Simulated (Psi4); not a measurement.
**BiH2I (SMILES [H][Bi]([H])[I]): PBE/def2-TZVP (core potential)**

Aim: the vertical singlet–triplet gap of BiH2I at PBE/def2-TZVP (core potential), from 2 runs. 

The results are computed with Psi4 1.11.

3 further runs of the same task are left out: 3 set aside as unsound or not needed.

## Step 1: The molecule

BiH2I has 4 atoms, charge 0, and is taken as a singlet. SMILES: `[H][Bi]([H])[I]`. The shape comes from GFN2-xTB, which is rough for such elements, and wasn't checked as a minimum.

Bond lengths: Bi1–I4 2.765 Å, Bi1–H2 1.782 Å, Bi1–H3 1.783 Å. Angles: H2–Bi1–I4 90.6°, H3–Bi1–I4 90.6°, H2–Bi1–H3 88.3°.

## Step 2: A single-point energy at PBE/def2-TZVP (core potential)

bih2i.py reads:

```python
import psi4

psi4.set_memory(1600000000)
psi4.set_num_threads(1)
psi4.set_output_file('psi4.out', False)

mol = psi4.geometry("""
0 1
Bi
H 1 1.78217
H 1 1.782783 2 88.28438
I 1 2.764904 2 90.57923 3 90.61357
symmetry c1
no_reorient
no_com
""")

options = {'puream': True, 'e_convergence': 1e-09, 'd_convergence': 1e-08, 'scf_type': 'pk', 'dft_radial_points': 99, 'dft_spherical_points': 590}
psi4.set_options(options)

e, wfn = psi4.energy("pbe/def2-TZVP", return_wfn=True)
psi4.oeprop(wfn, "LOWDIN_CHARGES", "WIBERG_LOWDIN_INDICES", "QUADRUPOLE", title="PBE")
print(f'pbe/def2-TZVP energy: {e:.10f} Eh')
```

Started as:

```bash
$ python bih2i.py
```

psi4.out, cut to the lines that bear on the results:

```text
[...]
    !!!  WARNING: ECP capability is in beta. Please check occupations closely.  !!!
[...]
  Running in c1 symmetry.
[...]
  Nuclear repulsion =  131.923844366788586
[...]
  Multiplicity = 1
[...]
  Nalpha       = 25
  Nbeta        = 25
[...]
    Number of basis functions: 112
[...]
   @RKS iter   1:  -513.09108385797208   -3.03780e+00   9.54213e-03 ADIIS/DIIS
[...]
   @RKS iter  13:  -513.58002002142393   -6.82121e-13   4.34622e-09 DIIS
[...]
    Orbital Energies [Eh]
    ---------------------
    Doubly Occupied:
       1A     -6.596817     2A     -5.805436     3A     -4.663504
       4A     -4.653788     5A     -4.653505     6A     -3.579905
       7A     -3.575531     8A     -3.572552     9A     -1.800754
      10A     -1.797821    11A     -1.797588    12A     -1.789610
      13A     -1.789606    14A     -1.012875    15A     -1.009670
      16A     -1.006767    17A     -1.006617    18A     -1.002409
      19A     -0.639371    20A     -0.561553    21A     -0.309289
      22A     -0.299543    23A     -0.273848    24A     -0.228328
      25A     -0.222790
[...]
  @RKS Final Energy:  -513.58002002142393
   => Energetics <=
    Nuclear Repulsion Energy =            131.9238443667885861
    One-Electron Energy =               -1155.7556330548545702
    Two-Electron Energy =                 550.3617697712845711
    DFT Exchange-Correlation Energy =     -40.1100011046425351
    Empirical Dispersion Energy =           0.0000000000000000
    VV10 Nonlocal Energy =                  0.0000000000000000
    Total Energy =                       -513.5800200214239339
[...]
 Multipole Moments:
 ------------------------------------------------------------------------------------
     Multipole            Electronic (a.u.)      Nuclear  (a.u.)        Total (a.u.)
 ------------------------------------------------------------------------------------
 L = 1.  Multiply by 2.5417464519 to convert [e a0] to [Debye]
 Dipole X            :        -33.5339125           32.5039000           -1.0300124
 Dipole Y            :         -2.6937357            2.5171788           -0.1765569
 Dipole Z            :         -2.8050214            2.6227636           -0.1822578
 Magnitude           :                                                    1.0608090
 L = 2.  Multiply by 1.3450342976 to convert [e a0^2] to [Debye ang]
 Quadrupole XX       :       -403.4363270          362.3022967          -41.1340303
 Quadrupole XY       :         11.1370392          -10.8137176            0.3233215
[...]
```

On the terminal:

```text
pbe/def2-TZVP energy: -513.5800200214 Eh
```

Run time: 23 s. Hardware: 1 thread of Intel Xeon Platinum 8259CL at 2.50GHz (Skylake/Cascade Lake), shared host; peak memory 0.63 GiB.

## Step 3: The triplet, same level

job.dat reads:

```
memory 1600 MB

molecule {
  0 3
  Bi     0.19857242     0.36490611     1.71694847
  H      2.92340631     0.30983950    -0.26153810
  H     -1.09949935     2.72371896    -0.30813874
  I     -2.02246049    -3.39846457    -1.14727163
  units au
  symmetry c1
  no_reorient
  no_com
}

set {
  basis                def2-TZVP
  reference            uks
  puream               true
  e_convergence        1e-09
  d_convergence        1e-08
  scf_type             pk
  dft_radial_points    99
  dft_spherical_points 590
  maxiter              200
}

energy_value, wavefunction = energy('pbe', return_wfn=True)
oeprop(wavefunction, 'MAYER_INDICES', 'DIPOLE', 'LOWDIN_CHARGES')
print_variables()
```

Started as:

```bash
$ psi4 job.dat job.out -n 1
```

job.out, cut to the lines that bear on the results:

```text
[...]
    !!!  WARNING: ECP capability is in beta. Please check occupations closely.  !!!
[...]
  Running in c1 symmetry.
[...]
  Nuclear repulsion =  131.923837683632826
[...]
  Multiplicity = 3
[...]
  Nalpha       = 26
  Nbeta        = 24
[...]
    Number of basis functions: 112
[...]
   @UKS iter   1:  -512.90744818966743   -2.95578e+00   9.87078e-03 ADIIS/DIIS
[...]
   @UKS iter  18:  -513.45663088739911   -4.88853e-12   5.62740e-09 DIIS
[...]
   @S^2 Observed:                2.002179472E+00
[...]
    Orbital Energies [Eh]
    ---------------------
    Alpha Occupied:
       1A     -6.630533     2A     -5.792008     3A     -4.697770
       4A     -4.689318     5A     -4.685138     6A     -3.563340
       7A     -3.563084     8A     -3.561132     9A     -1.835961
      10A     -1.834421    11A     -1.830760    12A     -1.823785
      13A     -1.823582    14A     -0.999967    15A     -0.996931
      16A     -0.995235    17A     -0.993796    18A     -0.993763
      19A     -0.669699    20A     -0.569796    21A     -0.319010
      22A     -0.317473    23A     -0.292812    24A     -0.263697
      25A     -0.255933    26A     -0.111439
    Alpha Virtual:
[...]
  @UKS Final Energy:  -513.45663088739911
   => Energetics <=
    Nuclear Repulsion Energy =            131.9238376836328257
    One-Electron Energy =               -1155.1420765459520226
    Two-Electron Energy =                 549.8539814758096327
    DFT Exchange-Correlation Energy =     -40.0923735008896642
    Empirical Dispersion Energy =           0.0000000000000000
    VV10 Nonlocal Energy =                  0.0000000000000000
    Total Energy =                       -513.4566308873991147
[...]
 Multipole Moments:
 ------------------------------------------------------------------------------------
     Multipole            Electronic (a.u.)      Nuclear  (a.u.)        Total (a.u.)
 ------------------------------------------------------------------------------------
 L = 1.  Multiply by 2.5417464519 to convert [e a0] to [Debye]
 Dipole X            :         44.1027183          -44.1704396           -0.0677213
 Dipole Y            :         73.4263692          -73.5352153           -0.1088460
 Dipole Z            :        -10.0254918           10.2383472            0.2128555
 Magnitude           :                                                    0.2484775
[...]
```

It took 38 s on 1 thread of Intel Xeon Platinum 8259CL at 2.50GHz (Skylake/Cascade Lake), shared host; peak memory 0.63 GiB.

## Step 4: Results

At PBE/def2-TZVP (core potential):

| quantity | value |
| --- | --- |
| singlet: total energy | -513.58002 Eh |
| singlet: dipole moment | 2.70 D |
| singlet: HOMO energy | -6.06 eV |
| singlet: LUMO energy | -2.72 eV |
| singlet: HOMO–LUMO gap | 3.34 eV |
| triplet: total energy | -513.45663 Eh |
| triplet: dipole moment | 0.63 D |
| triplet: HOMO energy (highest over α and β) | -3.03 eV |
| triplet: ⟨S²⟩ | 2.002 |
| vertical energy of the triplet above the singlet | 3.358 eV |

At this shape the triplet lies 3.36 eV (324 kJ/mol) above the singlet.
